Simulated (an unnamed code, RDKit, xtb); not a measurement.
# Isomers of C3H10GaNO, a sample narrowed down, part 2 of 2

A sample of isomers of C3H10GaNO is drawn. Aim: find which of them has the lowest free energy at 298.15 K, then its properties. The sample is small against all isomers, and the most stable one of this formula need not be in it.

xtb, the unnamed code and PySCF; isolated molecules. The steps go on from the part before.

## 6. The relaxed candidates

| label | spin | r2SCAN-D4/def2-SVP (kcal/mol) | r2SCAN-D4/def2-SVP, relaxed (kcal/mol) | time |
| --- | --- | --- | --- | --- |
| c814a | singlet | 0.0 | 0.0 | 48 s |
| c807d | singlet | 14.6 | 13.7 | 31 s |
| c473a | singlet | 27.3 | 23.7 | 82 s |

c814a: Bond lengths: C1–C2 1.540 Å, C2–C3 1.540 Å, C1–Ga4 1.989 Å, Ga4–N5 2.155 Å, C3–O6 1.404 Å, Ga4–O6 1.858 Å, N5–H7 1.021 Å, N5–H8 1.025 Å, N5–H9 1.021 Å, Ga4–H10 1.560 Å, C1–H11 1.107 Å, C1–H12 1.101 Å, C2–H13 1.106 Å, C2–H14 1.107 Å, C3–H15 1.121 Å, C3–H16 1.108 Å. Some angles: C1–C2–C3 109.8°, C2–C1–Ga4 99.7°, C2–C3–O6 111.3°, C1–Ga4–N5 105.4°, C1–Ga4–O6 93.5°, N5–Ga4–O6 89.7°, C3–O6–Ga4 108.5°, C1–C2–H13 109.1°, C1–C2–H14 112.9°, C3–C2–H13 107.9°.

c807d: Bond lengths: C1–C2 1.517 Å, C3–N5 1.445 Å, Ga4–N5 1.819 Å, C2–O6 1.398 Å, Ga4–O6 1.779 Å, C1–H7 1.103 Å, C1–H8 1.102 Å, C1–H9 1.103 Å, C2–H10 1.109 Å, C2–H11 1.109 Å, Ga4–H12 1.547 Å, N5–H13 1.018 Å, C3–H14 1.097 Å, C3–H15 1.107 Å, C3–H16 1.107 Å. Some angles: C1–C2–O6 115.3°, C3–N5–Ga4 137.3°, N5–Ga4–O6 129.7°, C2–O6–Ga4 140.8°, C1–C2–H10 109.0°, C1–C2–H11 109.0°, O6–C2–H10 108.5°, O6–C2–H11 108.5°, C2–C1–H7 110.9°, C2–C1–H8 110.8°.

c473a: Bond lengths: C1–C2 1.337 Å, C2–C3 1.503 Å, Ga4–N5 2.113 Å, C3–O6 1.400 Å, Ga4–O6 1.849 Å, C1–H7 1.097 Å, C1–H8 1.094 Å, C2–H9 1.101 Å, C3–H10 1.108 Å, C3–H11 1.117 Å, Ga4–H12 1.573 Å, Ga4–H13 1.568 Å, N5–H14 1.027 Å, N5–H15 1.020 Å, N5–H16 1.020 Å. Some angles: C1–C2–C3 125.3°, C2–C3–O6 112.8°, N5–Ga4–O6 85.2°, C3–O6–Ga4 123.7°, C1–C2–H9 119.4°, C3–C2–H9 115.2°, C2–C1–H7 121.1°, C2–C1–H8 121.9°, C2–C3–H10 108.9°, C2–C3–H11 108.0°.

## 7. Are they minima? Harmonic frequencies

The lowest few in one piece go on as finalists. In this search the thermal terms come from GFN2-xTB at its own nearest minimum. The first, c814a:

The input, start.xyz:

```xyz
16
c814a
C     -0.650382    -1.432206    -1.367162
C     -0.096645    -0.234847    -2.162206
C     -0.877043     1.040929    -1.796132
Ga    -2.579327    -0.949408    -1.332532
N     -2.971080    -0.308186     0.687647
O     -2.262678     0.814945    -1.819669
H     -3.864693    -0.567892     1.106603
H     -2.981772     0.700435     0.502733
H     -2.232556    -0.494441     1.367593
H     -3.949607    -1.588610    -1.715928
H     -0.234675    -1.448179    -0.341131
H     -0.396131    -2.398060    -1.829775
H     -0.238627    -0.421305    -3.243041
H      0.987733    -0.079096    -2.005826
H     -0.537405     1.378098    -0.782904
H     -0.612961     1.861916    -2.492123
```

The run is started by

```console
xtb start.xyz --gfn 2 --ohess tight
```

The program printed, shortened:

```text
* xtb version 6.7.1
[...]
          :  # basis functions                  40          :
[...]
          :  # electrons                        36          :
[...]
          :  Hamiltonian                  GFN2-xTB          :
[...]
          :  net charge                          0          :
          :  unpaired electrons                  0          :
[...]
   *** convergence criteria satisfied after 12 iterations ***
[...]
   *** GEOMETRY OPTIMIZATION CONVERGED AFTER 32 ITERATIONS ***
[...]
   *** convergence criteria satisfied after 3 iterations ***
[...]
         ::                     SUMMARY                     ::
         :::::::::::::::::::::::::::::::::::::::::::::::::::::
         :: total energy             -19.711203811840 Eh    ::
         :: gradient norm              0.000178892294 Eh/a0 ::
         :: HOMO-LUMO gap              5.466765437528 eV    ::
         ::.................................................::
         :: SCC energy               -19.905993402120 Eh    ::
         :: -> isotropic ES            0.061104484899 Eh    ::
         :: -> anisotropic ES          0.005758562747 Eh    ::
         :: -> anisotropic XC          0.006588489903 Eh    ::
         :: -> dispersion             -0.009866618231 Eh    ::
         :: repulsion energy           0.194789590281 Eh    ::
         :: add. restraining           0.000000000000 Eh    ::
         :: total charge              -0.000000000000 e     ::
         :::::::::::::::::::::::::::::::::::::::::::::::::::::
[...]
        18        2.0000           -0.3693370             -10.0502 (HOMO)
        19                         -0.1684371              -4.5834 (LUMO)
[...]
molecular dipole:
                 x           y           z       tot (Debye)
 q only:       -0.331      -0.372       1.867
   full:       -0.183      -0.297       2.104       5.421
molecular quadrupole (traceless):
[...]
          | TOTAL ENERGY              -19.711203811840 Eh   |
          | TOTAL ENTHALPY            -19.575123402253 Eh   |
          | TOTAL FREE ENERGY         -19.620089064146 Eh   |
          | GRADIENT NORM               0.000178892561 Eh/α |
[...]
```

## 8. Zero-point energy and free-energy terms

As xtb prints them, at 298.15 K, with its own treatment of low modes:

| label | SMILES | spin | lowest mode (cm⁻¹) | zero-point (kcal/mol) | G − E (kcal/mol) |
| --- | --- | --- | --- | --- | --- |
| c814a | [NH3+][Ga@@H-]1[CH2]CC[O]1 | singlet | 44 | 78.8 | 57.2 |
| c807d | CC[O][GaH][NH]C | singlet | 41 | 78.6 | 55.8 |
| c473a | C=CC[O][GaH2-][NH3+] | singlet | 19 | 75.0 | 52.0 |

## 9. The final energy

Each finalist gets a single point at CCSD(T)/def2-SVP + MP2/def2-TZVPP - MP2/def2-SVP.

c814a, CCSD(T)/def2-SVP:

The input, input.yaml:

```yaml
crystal:
  periodic: [false, false, false]
  atoms:
    - symbol: C
      position_ang: [-0.650382, -1.432206, -1.367162]
    - symbol: C
      position_ang: [-0.096645, -0.234847, -2.162206]
    - symbol: C
      position_ang: [-0.877043, 1.040929, -1.796132]
    - symbol: Ga
      position_ang: [-2.579327, -0.949408, -1.332532]
    - symbol: N
      position_ang: [-2.971080, -0.308186, 0.687647]
    - symbol: O
      position_ang: [-2.262678, 0.814945, -1.819669]
    - symbol: H
      position_ang: [-3.864693, -0.567892, 1.106603]
    - symbol: H
      position_ang: [-2.981772, 0.700435, 0.502733]
    - symbol: H
      position_ang: [-2.232556, -0.494441, 1.367593]
    - symbol: H
      position_ang: [-3.949607, -1.588610, -1.715928]
    - symbol: H
      position_ang: [-0.234675, -1.448179, -0.341131]
    - symbol: H
      position_ang: [-0.396131, -2.398060, -1.829775]
    - symbol: H
      position_ang: [-0.238627, -0.421305, -3.243041]
    - symbol: H
      position_ang: [0.987733, -0.079096, -2.005826]
    - symbol: H
      position_ang: [-0.537405, 1.378098, -0.782904]
    - symbol: H
      position_ang: [-0.612961, 1.861916, -2.492123]
basis:
  gaussian:
    orbitals: def2-SVP
correlation:
  method: ccsd_t
  frozen_orbitals: {O: 1, H: 0, C: 1, Ga: 9, "N": 1}
```

The run is started by

```console
dft run input.yaml --threads 4 --pin off --max-ram 7830MiB --events-out events.jsonl --progress --plain --runs-dir runs
```

The program printed, shortened:

```text
Warning: RAYON_NUM_THREADS=4 ignored (pool sized by the plan → 4); use --threads N
Functional definition: HF
  name "HF"
[...]
1555 factors; integrals over basis functions are off by at most 1.1e-3 eV
[...]
mean field -59091.75020816 eV, -2171.5817663231 hartree, gradient 8.5e-7 eV, S^2 0.000000; 0 other end points of the search recorded, 0 dependent functions left out
14 core orbitals not correlated: weight in the atoms' cores, before any rotation towards them, 1.000 or more for the frozen orbitals, at most 0.000 for the correlated occupied ones
reference -59091.75020816 eV, -2171.5817663231 hartree; 23, 23 occupied and 115, 115 virtual orbitals, 1555 factors
second order -27.62647295 eV of doubles, -0.00000000 eV of singles
cycle   1  -27.97461394 eV  change   -3.5e-1 eV  update   1.2e-1
[...]
cycle   9  -28.92646785 eV  change   -1.4e-7 eV  update   4.2e-5
perturbative correction -0.87543750 eV, -0.0321717346 hartree
Total energy: -59121.55211351 eV, -2172.6769661442 hartree
```

Wall time 44 s (4 threads of Arm Neoverse V2, shared host); peak memory 1.5 GiB.

## 10. c814a at MP2/def2-TZVPP

The input, input.yaml:

```yaml
crystal:
  periodic: [false, false, false]
  atoms:
    - {symbol: C, position_ang: [-0.650382, -1.432206, -1.367162]}
    - {symbol: C, position_ang: [-0.096645, -0.234847, -2.162206]}
    - {symbol: C, position_ang: [-0.877043, 1.040929, -1.796132]}
    - {symbol: Ga, position_ang: [-2.579327, -0.949408, -1.332532]}
    - {symbol: N, position_ang: [-2.971080, -0.308186, 0.687647]}
    - {symbol: O, position_ang: [-2.262678, 0.814945, -1.819669]}
    - {symbol: H, position_ang: [-3.864693, -0.567892, 1.106603]}
    - {symbol: H, position_ang: [-2.981772, 0.700435, 0.502733]}
    - {symbol: H, position_ang: [-2.232556, -0.494441, 1.367593]}
    - {symbol: H, position_ang: [-3.949607, -1.588610, -1.715928]}
    - {symbol: H, position_ang: [-0.234675, -1.448179, -0.341131]}
    - {symbol: H, position_ang: [-0.396131, -2.398060, -1.829775]}
    - {symbol: H, position_ang: [-0.238627, -0.421305, -3.243041]}
    - {symbol: H, position_ang: [0.987733, -0.079096, -2.005826]}
    - {symbol: H, position_ang: [-0.537405, 1.378098, -0.782904]}
    - {symbol: H, position_ang: [-0.612961, 1.861916, -2.492123]}
basis:
  gaussian:
    orbitals: def2-TZVPP
correlation:
  method: mp2
  frozen_orbitals: {O: 1, H: 0, C: 1, Ga: 9, "N": 1}
```

The run is started by

```console
dft run input.yaml --threads 4 --pin off --max-ram 7830MiB --events-out events.jsonl --progress --plain --runs-dir runs
```

The program printed:

```text
Warning: RAYON_NUM_THREADS=4 ignored (pool sized by the plan → 4); use --threads N
[... 2 set-up lines as earlier in the session ...]
  exchange = exact_x
  correlation = 0
2040 factors; integrals over basis functions are off by at most 1.1e-3 eV
mean field evaluation 1: about -59099.7714 eV, gradient 5.2e1 eV
mean field evaluation 2: about -59100.0324 eV, gradient 5.2e1 eV
mean field evaluation 4: about -59106.1930 eV, gradient 5.7e0 eV
mean field evaluation 8: about -59106.2921 eV, gradient 4.8e-1 eV
mean field -59106.29266387 eV, -2172.1161917131 hartree, gradient 1.3e-6 eV, S^2 0.000000; 0 other end points of the search recorded, 0 dependent functions left out
14 core orbitals not correlated: weight in the atoms' cores, before any rotation towards them, 1.000 or more for the frozen orbitals, at most 0.000 for the correlated occupied ones
reference -59106.29266387 eV, -2172.1161917131 hartree; 23, 23 occupied and 306, 306 virtual orbitals, 2040 factors
second order -33.34544482 eV of doubles, -0.00000000 eV of singles
Total energy: -59139.63810868 eV, -2173.3416142077 hartree
```

It took 9.6 s on 4 threads of Arm Neoverse V2, shared host; peak memory 1.3 GiB.

## 11. c807d at CCSD(T)/def2-SVP

The input, input.yaml:

```yaml
basis:
  gaussian: {orbitals: def2-SVP}
crystal:
  periodic: [false, false, false]
  atoms:
    - {symbol: C, position_ang: [-2.112070, -2.919441, -0.327502]}
    - {symbol: C, position_ang: [-3.078342, -2.075900, -1.137566]}
    - {symbol: C, position_ang: [1.068962, -1.255293, 0.104791]}
    - {symbol: Ga, position_ang: [-1.112181, 0.158760, -1.477098]}
    - {symbol: N, position_ang: [0.479386, -0.184994, -0.666411]}
    - {symbol: O, position_ang: [-2.581752, -0.840326, -1.563533]}
    - {symbol: H, position_ang: [-1.207328, -3.154090, -0.912755]}
    - {symbol: H, position_ang: [-2.578534, -3.873473, -0.032172]}
    - {symbol: H, position_ang: [-1.807755, -2.394262, 0.593203]}
    - {symbol: H, position_ang: [-3.400966, -2.651783, -2.028560]}
    - {symbol: H, position_ang: [-3.994719, -1.899721, -0.538506]}
    - {symbol: H, position_ang: [-1.261603, 1.508599, -2.218757]}
    - {symbol: H, position_ang: [1.127725, 0.589477, -0.796044]}
    - {symbol: H, position_ang: [0.356941, -2.080511, 0.232825]}
    - {symbol: H, position_ang: [1.369138, -0.929344, 1.119601]}
    - {symbol: H, position_ang: [1.969039, -1.679782, -0.380840]}
correlation: {method: ccsd_t, frozen_orbitals: {O: 1, H: 0, C: 1, Ga: 9, "N": 1}}
```

The run is started by

```console
dft run input.yaml --threads 4 --pin off --max-ram 7830MiB --events-out events.jsonl --progress --plain --runs-dir runs
```

The program printed, shortened:

```text
Warning: RAYON_NUM_THREADS=4 ignored (pool sized by the plan → 4); use --threads N
[... 2 set-up lines as earlier in the session ...]
[...]
1553 factors; integrals over basis functions are off by at most 1.4e-3 eV
[...]
mean field -59091.47064656 eV, -2171.5714926238 hartree, gradient 1.8e-6 eV, S^2 0.000000; 0 other end points of the search recorded, 0 dependent functions left out
14 core orbitals not correlated: weight in the atoms' cores, before any rotation towards them, 1.000 or more for the frozen orbitals, at most 0.000 for the correlated occupied ones
reference -59091.47064656 eV, -2171.5714926238 hartree; 23, 23 occupied and 115, 115 virtual orbitals, 1553 factors
second order -27.31176491 eV of doubles, -0.00000000 eV of singles
cycle   1  -27.70208666 eV  change   -3.9e-1 eV  update   1.3e-1
[...]
cycle   9  -28.69781928 eV  change   -8.2e-6 eV  update   4.0e-5
perturbative correction -0.84829352 eV, -0.0311742118 hartree
Total energy: -59121.01675936 eV, -2172.6572922421 hartree
```

Wall time 43 s (4 threads of Arm Neoverse V2, shared host); peak memory 1.5 GiB.

## 12. The ranking

Energies in kcal/mol from c814a; G adds the thermal terms to the CCSD(T)/def2-SVP + MP2/def2-TZVPP - MP2/def2-SVP energy. The columns left of the relaxed level are at the tight-binding geometries.

```
label                      SMILES     spin  GFN2-xTB  HF/STO-3G  r2SCAN-D4/def2-SVP  r2SCAN-D4/def2-SVP, relaxed  HF/def2-SVP  MP2/def2-SVP  CCSD(T)/def2-SVP + MP2/def2-TZVPP - MP2/def2-SVP     G  share at equilibrium     T1
c814a  [NH3+][Ga@@H-]1[CH2]CC[O]1  singlet       0.0        0.0                 0.0                          0.0          0.0           0.0                                               0.0   0.0               100.0 %  0.012
c807d             CC[O][GaH][NH]C  singlet      -9.0        2.7                14.6                         13.7          6.4          13.7                                              14.4  13.0               < 0.1 %  0.014
c473a        C=CC[O][GaH2-][NH3+]  singlet       8.4       49.3                27.3                         23.7         15.2          23.3                                              22.0  16.8               < 0.1 %  0.012
```

Lowest found: c814a, `[NH3+][Ga@@H-]1[CH2]CC[O]1`, a singlet. Bond lengths: C1–C2 1.540 Å, C2–C3 1.540 Å, C1–Ga4 1.989 Å, Ga4–N5 2.155 Å, C3–O6 1.404 Å, Ga4–O6 1.858 Å, N5–H7 1.021 Å, N5–H8 1.025 Å, N5–H9 1.021 Å, Ga4–H10 1.560 Å, C1–H11 1.107 Å, C1–H12 1.101 Å, C2–H13 1.106 Å, C2–H14 1.107 Å, C3–H15 1.121 Å, C3–H16 1.108 Å. Some angles: C1–C2–C3 109.8°, C2–C1–Ga4 99.7°, C2–C3–O6 111.3°, C1–Ga4–N5 105.4°, C1–Ga4–O6 93.5°, N5–Ga4–O6 89.7°, C3–O6–Ga4 108.5°, C1–C2–H13 109.1°, C1–C2–H14 112.9°, C3–C2–H13 107.9°.

```xyz
16

C    -0.6504   -1.4322   -1.3672
C    -0.0966   -0.2348   -2.1622
C    -0.8770    1.0409   -1.7961
Ga   -2.5793   -0.9494   -1.3325
N    -2.9711   -0.3082    0.6876
O    -2.2627    0.8149   -1.8197
H    -3.8647   -0.5679    1.1066
H    -2.9818    0.7004    0.5027
H    -2.2326   -0.4944    1.3676
H    -3.9496   -1.5886   -1.7159
H    -0.2347   -1.4482   -0.3411
H    -0.3961   -2.3981   -1.8298
H    -0.2386   -0.4213   -3.2430
H     0.9877   -0.0791   -2.0058
H    -0.5374    1.3781   -0.7829
H    -0.6130    1.8619   -2.4921
```

## 13. What came out

What follows sums up all 2 parts.

| quantity | value |
| --- | --- |
| lowest structure found | [NH3+][Ga@@H-]1[CH2]CC[O]1, singlet |
| next finalist | CC[O][GaH][NH]C, singlet, 13.0 kcal/mol higher in G |
| share at equilibrium, among the finalists | 100.0 % |
| funnel | 19 starts, 17 minima at GFN2-xTB, 8 screening runs, 3 relaxed, 3 ranked |

In words: The search ends on `[NH3+][Ga@@H-]1[CH2]CC[O]1`. The margin of 13.0 kcal/mol over the next finalist is beyond the usual error of the last level; it says nothing of structures that weren't ranked. HF/STO-3G, r2SCAN-D4/def2-SVP, r2SCAN-D4/def2-SVP, relaxed, HF/def2-SVP and MP2/def2-SVP already put its bonding pattern lowest among the structures in one piece; GFN2-xTB favours the singlet CC[O][GaH][NH]C. Lowest found is not proven lowest: the search is finite, and each finalist counts with one conformer. Only 7 drawn patterns were tried, so whole families of isomers are missing, and the result ranks this sample alone. The lowest isomer need not be the one that is made and kept in a bottle, which depends on barriers.
